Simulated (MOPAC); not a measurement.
**CH6FNSi2: AM1 (COSMO dmso)**

We compute a structure relaxation of CH6FNSi2. 

The calculation is run with MOPAC 23.2.5.

7 further runs of the same task are left out: 4 that didn't finish, 3 set aside as unsound or not needed.

### Step 1. The molecule

CH6FNSi2: 11 atoms, total charge 0, spin state singlet. The coordinates come from a GFN2-xTB relaxation. The run starts from this shape.

Bond lengths: N1–Si2 1.713 Å, Si2–C3 1.847 Å, C3–Si4 1.980 Å, Si4–F5 1.665 Å, N1–H6 1.009 Å, N1–H7 1.011 Å, Si2–H8 1.454 Å, C3–H9 1.088 Å, C3–H10 1.089 Å, Si4–H11 1.480 Å. Some angles: N1–Si2–C3 122.0°, Si2–C3–Si4 105.5°, C3–Si4–F5 99.1°, N1–Si2–H8 107.4°, C3–Si2–H8 122.8°, Si2–N1–H6 118.9°, Si2–N1–H7 117.4°, Si2–C3–H9 113.5°, Si2–C3–H10 113.0°, Si4–C3–H9 108.0°.

### Step 2. A structure relaxation at AM1 (COSMO dmso)

Contents of mol.sdf:

```

     RDKit          3D

 11 10  0  0  0  0  0  0  0  0999 V2000
   -1.8213    0.2962    0.6810 N   0  0  0  0  0  0  0  0  0  0  0  0
   -0.2964   -0.4173    0.9992 Si  0  0  0  0  0  4  0  0  0  0  0  0
    1.2792    0.3292    0.3897 C   0  0  0  0  0  0  0  0  0  0  0  0
    1.3123   -0.0232   -1.5584 Si  0  0  0  0  0  3  0  0  0  0  0  0
   -0.1989    0.5506   -1.9556 F   0  0  0  0  0  0  0  0  0  0  0  0
   -1.9176    1.2973    0.7601 H   0  0  0  0  0  0  0  0  0  0  0  0
   -2.3147   -0.0108   -0.1465 H   0  0  0  0  0  0  0  0  0  0  0  0
   -0.5009   -1.8530    1.0990 H   0  0  0  0  0  0  0  0  0  0  0  0
    2.1694   -0.1172    0.8278 H   0  0  0  0  0  0  0  0  0  0  0  0
    1.3333    1.4042    0.5583 H   0  0  0  0  0  0  0  0  0  0  0  0
    0.9556   -1.4561   -1.6546 H   0  0  0  0  0  0  0  0  0  0  0  0
  2  1  2  0
  3  2  1  0
  4  3  1  0
  5  4  1  0
  6  1  1  0
  7  1  1  0
  8  2  1  0
  9  3  1  0
 10  3  1  0
 11  4  1  0
M  CHG  2   1   1   4  -1
M  END
$$$$
```

Contents of job.mop:

```
AM1 GNORM=0.05 CYCLES=200 SINGLET LBFGS EPS=46.8 AUX(PRECISION=9) THREADS=1


N  -1.82130 1  0.29620 1  0.68100 1
Si -0.29640 1 -0.41730 1  0.99920 1
C   1.27920 1  0.32920 1  0.38970 1
Si  1.31230 1 -0.02320 1 -1.55840 1
F  -0.19890 1  0.55060 1 -1.95560 1
H  -1.91760 1  1.29730 1  0.76010 1
H  -2.31470 1 -0.01080 1 -0.14650 1
H  -0.50090 1 -1.85300 1  1.09900 1
H   2.16940 1 -0.11720 1  0.82780 1
H   1.33330 1  1.40420 1  0.55830 1
H   0.95560 1 -1.45610 1 -1.65460 1
```

The run is started by

```
$ obabel mol.sdf -omop -xk "AM1 GNORM=0.05 CYCLES=200 SINGLET LBFGS EPS=46.8 AUX(PRECISION=9) THREADS=1" -O job.mop
$ mopac job.mop
```

job.out:

```text
MOPAC v23.2.5
AM1 CALCULATION RESULTS
[...]
 *  GNORM      - EXIT WHEN GRADIENT NORM DROPS BELOW 0.050
[...]
           Empirical Formula: C H6 N Si2 F  =    11 atoms
      MOLECULAR POINT GROUP   :   C1
[...]
 CYCLE:     1 TIME:   0.012 TIME LEFT:  2.00D  GRAD.:   106.005 HEAT: -59.60978
[...]
 CYCLE:    83 TIME:   0.008 TIME LEFT:  2.00D  GRAD.:     0.796 HEAT: -99.00854
[...]
     HERBERTS TEST WAS SATISFIED IN BFGS
     SCF FIELD WAS ACHIEVED
[...]
          FINAL HEAT OF FORMATION =        -99.07311 KCAL/MOL =    -414.52190 KJ/MOL
          VAN DER WAALS AREA      =        138.40 SQUARE ANGSTROMS
          DIELECTRIC ENERGY       =         -0.83266 EV
          COSMO AREA              =        138.40 SQUARE ANGSTROMS
          COSMO VOLUME            =        134.41 CUBIC ANGSTROMS
          GRADIENT NORM           =          1.10482          =       0.33312 PER ATOM
          IONIZATION POTENTIAL    =          7.230379 EV
          HOMO LUMO ENERGIES (EV) =         -7.230 -0.658
          NO. OF FILLED LEVELS    =         15
          MOLECULAR WEIGHT        =        107.2345         POINT GROUP:  C1
[...]
                             CARTESIAN COORDINATES
   1    N       -1.863025802     0.400353946     0.862946951
   2   Si       -0.488530295    -0.482084761     0.696601273
   3    C        1.051622973     0.239418233     0.290565387
   4   Si        0.912125273    -0.303146771    -1.469874295
   5    F        0.762071602     0.850487340    -2.626584804
   6    H       -1.919075316     1.381488210     0.730869976
   7    H       -2.753577993     0.017632716     1.070181102
   8    H       -0.559056971    -1.876344065     1.092328310
   9    H        1.940742384    -0.175042780     0.813808060
  10    H        1.112277097     1.345643554     0.396860022
  11    H        1.804427050    -1.398505624    -1.857701983
           Empirical Formula: C H6 N Si2 F  =    11 atoms
[...]
              NET ATOMIC CHARGES AND DIPOLE CONTRIBUTIONS
  ATOM NO.   TYPE          CHARGE      No. of ELECS.   s-Pop       p-Pop
    1          N          -0.644219        5.6442     1.49777     4.14645
    2         Si           1.377035        2.6230     0.77682     1.84614
    3          C          -0.792925        4.7929     1.28810     3.50482
    4         Si           0.156301        3.8437     0.85048     2.99322
    5          F          -0.453147        7.4531     1.88378     5.56936
    6          H           0.235286        0.7647     0.76471
    7          H           0.238334        0.7617     0.76167
    8          H          -0.198649        1.1986     1.19865
    9          H           0.138384        0.8616     0.86162
   10          H           0.134521        0.8655     0.86548
   11          H          -0.190919        1.1909     1.19092
 DIPOLE           X         Y         Z       TOTAL
 POINT-CHG.    -6.879    -2.011     8.954    11.469
 HYBRID         1.312     2.077    -0.308     2.476
 SUM           -5.567     0.066     8.646    10.284
[...]
 * JOB ENDED NORMALLY *
[...]
```

Wall time 0.62 s (1 thread of Arm Neoverse N1, shared host).

The path in brief:

```tsv
step	energy from the first frame kept (eV)	largest force (eV/Å)
0	0.0000	2.4189
4	-0.4747	1.7223
8	-0.8855	0.6634
12	-1.1958	1.5011
16	-1.4314	1.1915
20	-1.5315	0.4903
24	-1.6086	0.7622
28	-1.6588	0.4881
32	-1.6917	0.2237
36	-1.6955	0.1908
40	-1.7017	0.2141
44	-1.7052	0.1073
48	-1.7078	0.0587
52	-1.7088	0.0325
56	-1.7102	0.0276
60	-1.7113	0.0231
64	-1.7108	0.0112
68	-1.7110	0.0295
72	-1.7094	0.0233
76	-1.7090	0.0654
80	-1.7092	0.0477
82	-1.7085	0.0173
```

After the run. Bond lengths: N1–Si2 1.642 Å, Si2–C3 1.749 Å, C3–Si4 1.847 Å, Si4–F5 1.641 Å, N1–H6 0.992 Å, N1–H7 0.991 Å, Si2–H8 1.451 Å, C3–H9 1.112 Å, C3–H10 1.113 Å, Si4–H11 1.465 Å. Some angles: N1–Si2–C3 122.6°, Si2–C3–Si4 91.9°, C3–Si4–F5 118.2°, N1–Si2–H8 116.6°, C3–Si2–H8 120.2°, Si2–N1–H6 124.4°, Si2–N1–H7 124.5°, Si2–C3–H9 116.2°, Si2–C3–H10 115.8°, Si4–C3–H9 113.5°. A long bond or contact: Si2–Si4 2.586 Å.

### Step 3. Outcome

At AM1 (COSMO dmso):

```
         quantity           value
    dipole moment         10.28 D
      HOMO energy        -7.23 eV
      LUMO energy        -0.66 eV
    HOMO–LUMO gap         6.57 eV
heat of formation  -99.1 kcal/mol
```

At the final geometry: Bond lengths: N1–Si2 1.642 Å, Si2–C3 1.749 Å, C3–Si4 1.847 Å, Si4–F5 1.641 Å, N1–H6 0.992 Å, N1–H7 0.991 Å, Si2–H8 1.451 Å, C3–H9 1.112 Å, C3–H10 1.113 Å, Si4–H11 1.465 Å. Some angles: N1–Si2–C3 122.6°, Si2–C3–Si4 91.9°, C3–Si4–F5 118.2°, N1–Si2–H8 116.6°, C3–Si2–H8 120.2°, Si2–N1–H6 124.4°, Si2–N1–H7 124.5°, Si2–C3–H9 116.2°, Si2–C3–H10 115.8°, Si4–C3–H9 113.5°. A long bond or contact: Si2–Si4 2.586 Å. The optimisation stopped short of its gradient threshold. 
